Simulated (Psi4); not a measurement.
# CH5FOSi (SMILES CO[SiH2]F) at BHLYP/def2-SVP

Aim: the vertical ionisation energy of CH5FOSi at BHLYP/def2-SVP, from 2 runs. 

The calculation is run with Psi4 1.11.

7 further runs of the same task are left out: 7 that didn't finish. Runs told in other sessions of the task aren't counted.

## (1) Starting point

CH5FOSi: 9 atoms, total charge 0, spin state singlet. As SMILES, `CO[SiH2]F`. The shape is that of a PBE0-D4/def2-TZVP optimisation. This is one conformer, not always the lowest.

Bond lengths: C1–O2 1.412 Å, O2–Si3 1.623 Å, Si3–F4 1.598 Å, C1–H5 1.094 Å, C1–H6 1.091 Å, C1–H7 1.096 Å, Si3–H8 1.474 Å, Si3–H9 1.483 Å. Some angles: C1–O2–Si3 125.2°, O2–Si3–F4 111.1°, O2–C1–H5 110.6°, O2–C1–H6 108.3°, O2–C1–H7 111.7°, O2–Si3–H8 106.8°, O2–Si3–H9 110.6°, F4–Si3–H8 108.2°, F4–Si3–H9 105.9°, H5–C1–H6 108.8°.

## (2) Energy and forces at BHLYP/def2-SVP

Contents of ch5fosi.py:

```python
import psi4

psi4.set_memory('2200 MB')
psi4.set_num_threads(1)
psi4.set_output_file('ch5fosi.out', False)

mol = psi4.geometry("""
0 1
C     -0.52950126     2.17450785    -1.30088746
O     -1.40520035    -0.12132042    -0.26078221
Si     0.31917474    -2.13104415     1.28482479
F      2.27145080    -3.52471717    -0.54820955
H      0.35829207     1.85004188    -3.13845715
H     -2.14653990     3.42720730    -1.55524460
H      0.83790456     3.10576489    -0.05480206
H     -1.41389309    -4.04722644     2.32795361
H      1.87536421    -0.82051908     3.21310133
units bohr
symmetry c1
no_reorient
no_com
""")

options = {'basis': 'def2-SVP', 'puream': True, 'e_convergence': 1e-09, 'd_convergence': 1e-08, 'scf_type': 'pk', 'dft_radial_points': 99, 'dft_spherical_points': 590}
psi4.set_options(options)

E, wfn = psi4.gradient("bhhlyp", molecule=mol, return_wfn=True)
psi4.oeprop(wfn, "MAYER_INDICES", "LOWDIN_CHARGES", "DIPOLE")
print('gradient / Eh bohr^-1')
print(E.np.round(6))
print(f'energy = {wfn.energy():.10f} Eh')
```

Launch:

```sh
$ python ch5fosi.py
```

ch5fosi.out (excerpt; [...] marks lines left out):

```text
[...]
  Running in c1 symmetry.
[...]
  Nuclear repulsion =  182.271974624346029
[...]
  Multiplicity = 1
[...]
  Nalpha       = 21
  Nbeta        = 21
[...]
    Number of basis functions: 85
[...]
   @RKS iter   1:  -505.26953839123064   -5.62268e-01   6.62686e-03 DIIS/ADIIS
[...]
   @RKS iter  11:  -505.39907197504010   -1.25056e-12   2.18081e-09 DIIS
[...]
    Orbital Energies [Eh]
    ---------------------
    Doubly Occupied:
       1A    -67.192332     2A    -25.288305     3A    -19.689657
       4A    -10.656421     5A     -5.662963     6A     -3.932206
       7A     -3.930384     8A     -3.928736     9A     -1.316896
      10A     -1.150820    11A     -0.795813    12A     -0.643932
      13A     -0.572929    14A     -0.552486    15A     -0.549086
      16A     -0.522026    17A     -0.517647    18A     -0.476901
      19A     -0.415292    20A     -0.387343    21A     -0.375334
[...]
  @RKS Final Energy:  -505.39907197504010
   => Energetics <=
    Nuclear Repulsion Energy =            182.2719746243460293
    One-Electron Energy =               -1060.6924870958293923
    Two-Electron Energy =                 397.4561028377540879
    DFT Exchange-Correlation Energy =     -24.4346623413108510
    Empirical Dispersion Energy =           0.0000000000000000
    VV10 Nonlocal Energy =                  0.0000000000000000
    Total Energy =                       -505.3990719750401013
[...]
  -Total Gradient:
     Atom            X                  Y                   Z
    ------   -----------------  -----------------  -----------------
       1        0.004425771539     0.006089543895    -0.002046687121
       2       -0.001756497355    -0.011203585592     0.006081409181
       3        0.005202908613     0.002708091688    -0.014006585680
       4       -0.006843126757     0.004345212391     0.007144669883
       5       -0.000193049057    -0.000440587400     0.000308733418
       6       -0.000235288042    -0.000765249770     0.000436236473
       7       -0.000041928296    -0.000265991898    -0.000000950308
       8       -0.002313687129    -0.001764914443     0.000331747669
       9        0.001733352215     0.001295909910     0.001741257274
[...]
 Multipole Moments:
 ------------------------------------------------------------------------------------
     Multipole            Electronic (a.u.)      Nuclear  (a.u.)        Total (a.u.)
 ------------------------------------------------------------------------------------
 L = 1.  Multiply by 2.5417464519 to convert [e a0] to [Debye]
 Dipole X            :        -10.0214834           10.0040211           -0.0174624
 Dipole Y            :         46.6323516          -45.9653203            0.6670313
 Dipole Z            :         -3.7975618            3.9546298            0.1570680
 Magnitude           :                                                    0.6854969
[...]
```

Standard output:

```text
gradient / Eh bohr^-1
[[ 4.4260e-03  6.0900e-03 -2.0470e-03]
 [-1.7560e-03 -1.1204e-02  6.0810e-03]
 [ 5.2030e-03  2.7080e-03 -1.4007e-02]
 [-6.8430e-03  4.3450e-03  7.1450e-03]
 [-1.9300e-04 -4.4100e-04  3.0900e-04]
 [-2.3500e-04 -7.6500e-04  4.3600e-04]
 [-4.2000e-05 -2.6600e-04 -1.0000e-06]
 [-2.3140e-03 -1.7650e-03  3.3200e-04]
 [ 1.7330e-03  1.2960e-03  1.7410e-03]]
energy = -505.3990719750 Eh
```

Wall time 22 s (1 thread of Intel Xeon Platinum 8259CL at 2.50GHz (Skylake/Cascade Lake), shared host); peak memory 1.3 GiB.

## (3) The doublet cation, same level

Contents of ch5fosi.xyz:

```xyz
9
CH5FOSi
C     -0.280200     1.150700    -0.688400
O     -0.743600    -0.064200    -0.138000
Si     0.168900    -1.127700     0.679900
F      1.202000    -1.865200    -0.290100
H      0.189600     0.979000    -1.660800
H     -1.135900     1.813600    -0.823000
H      0.443400     1.643500    -0.029000
H     -0.748200    -2.141700     1.231900
H      0.992400    -0.434200     1.700300
```

Contents of run.py:

```python
import psi4

psi4.set_memory('2200 MB')
psi4.set_num_threads(1)
psi4.core.set_output_file('output.dat', False)

with open('ch5fosi.xyz') as f:
    atoms = ''.join(f.readlines()[2:])
geom = psi4.geometry('1 2\n' + atoms + 'symmetry c1')

psi4.set_options({
    'basis': 'def2-SVP',
    'reference': 'uks',
    'puream': True,
    'e_convergence': 1e-09,
    'd_convergence': 1e-08,
    'scf_type': 'pk',
    'dft_radial_points': 99,
    'dft_spherical_points': 590,
    'maxiter': 100,
})

E, wfn = psi4.gradient('bhhlyp', return_wfn=True)
psi4.oeprop(wfn, 'MAYER_INDICES', 'QUADRUPOLE', 'WIBERG_LOWDIN_INDICES', title='BHHLYP')
print('gradient / Eh bohr^-1')
print(E.np.round(6))
print(f'energy = {wfn.energy():.10f} Eh')
```

Launch:

```sh
$ python run.py
```

output.dat (excerpt; [...] marks lines left out):

```text
[...]
  Running in c1 symmetry.
[...]
  Nuclear repulsion =  182.271974550983259
[...]
  Multiplicity = 2
[...]
  Nalpha       = 21
  Nbeta        = 20
[...]
    Number of basis functions: 85
[...]
   @UKS iter   1:  -504.82529776389038   -1.18027e-01   6.29261e-03 DIIS/ADIIS
[...]
   @UKS iter  24:  -504.98606865103125   -6.19593e-12   5.37977e-09 DIIS
[...]
   @S^2 Observed:                7.588751201E-01
[...]
  @UKS Final Energy:  -504.98606865103125
   => Energetics <=
    Nuclear Repulsion Energy =            182.2719745509832592
    One-Electron Energy =               -1049.6771157373405003
    Two-Electron Energy =                 386.6557777527094117
    DFT Exchange-Correlation Energy =     -24.2367052173833990
    Empirical Dispersion Energy =           0.0000000000000000
    VV10 Nonlocal Energy =                  0.0000000000000000
    Total Energy =                       -504.9860686510312462
  UHF NO Occupations:
  HONO-2 :   19  A 1.9993650
  HONO-1 :   20  A 1.9972414
[...]
  -Total Gradient:
     Atom            X                  Y                   Z
    ------   -----------------  -----------------  -----------------
       1        0.031104493586    -0.009401156774    -0.001028182045
       2        0.017421296870    -0.078727459451     0.037604300095
       3       -0.050114036253     0.101650830710    -0.055155958633
       4        0.007574083253    -0.014171218933     0.004285413006
       5       -0.007928538976     0.007684829862     0.006809701846
       6        0.001770815488     0.004106722259     0.002054490594
       7       -0.008299189592     0.008091816982    -0.002912789787
       8       -0.000172652315    -0.007385116872     0.004478209984
       9        0.008622969696    -0.011850569560     0.003853540315
[...]
```

Standard output:

```text
gradient / Eh bohr^-1
[[ 0.031104 -0.009401 -0.001028]
 [ 0.017421 -0.078727  0.037604]
 [-0.050114  0.101651 -0.055156]
 [ 0.007574 -0.014171  0.004285]
 [-0.007929  0.007685  0.00681 ]
 [ 0.001771  0.004107  0.002054]
 [-0.008299  0.008092 -0.002913]
 [-0.000173 -0.007385  0.004478]
 [ 0.008623 -0.011851  0.003854]]
energy = -504.9860686510 Eh
```

Wall time 55 s (1 thread of Intel Xeon Platinum 8259CL at 2.50GHz (Skylake/Cascade Lake), shared host); peak memory 1.3 GiB.

## (4) Results

At BHLYP/def2-SVP:

```
                                          quantity          value
                     singlet CH5FOSi: total energy  -505.39907 Eh
                    singlet CH5FOSi: dipole moment         1.74 D
                      singlet CH5FOSi: HOMO energy      -10.21 eV
                      singlet CH5FOSi: LUMO energy        2.35 eV
                    singlet CH5FOSi: HOMO–LUMO gap       12.56 eV
         singlet CH5FOSi: largest force on an atom     0.781 eV/Å
                      doublet cation: total energy  -504.98607 Eh
doublet cation: HOMO energy (highest over α and β)      -16.58 eV
 doublet cation: LUMO energy (lowest over α and β)      -12.28 eV
                              doublet cation: ⟨S²⟩          0.759
          doublet cation: largest force on an atom     6.481 eV/Å
vertical ionisation energy (to the doublet cation)      11.238 eV
```

**Reading.** The vertical ionisation energy comes to 11.24 eV (259 kcal/mol). The largest force (singlet CH5FOSi) is 0.78 eV/Å: the shape isn't a stationary point for this species at this level. The negative HOMO energy of the first species, 10.21 eV, lies 1.03 eV below that difference. With no_com the log's rotational constants are taken about the origin, not the centre of mass, so they aren't the molecule's.
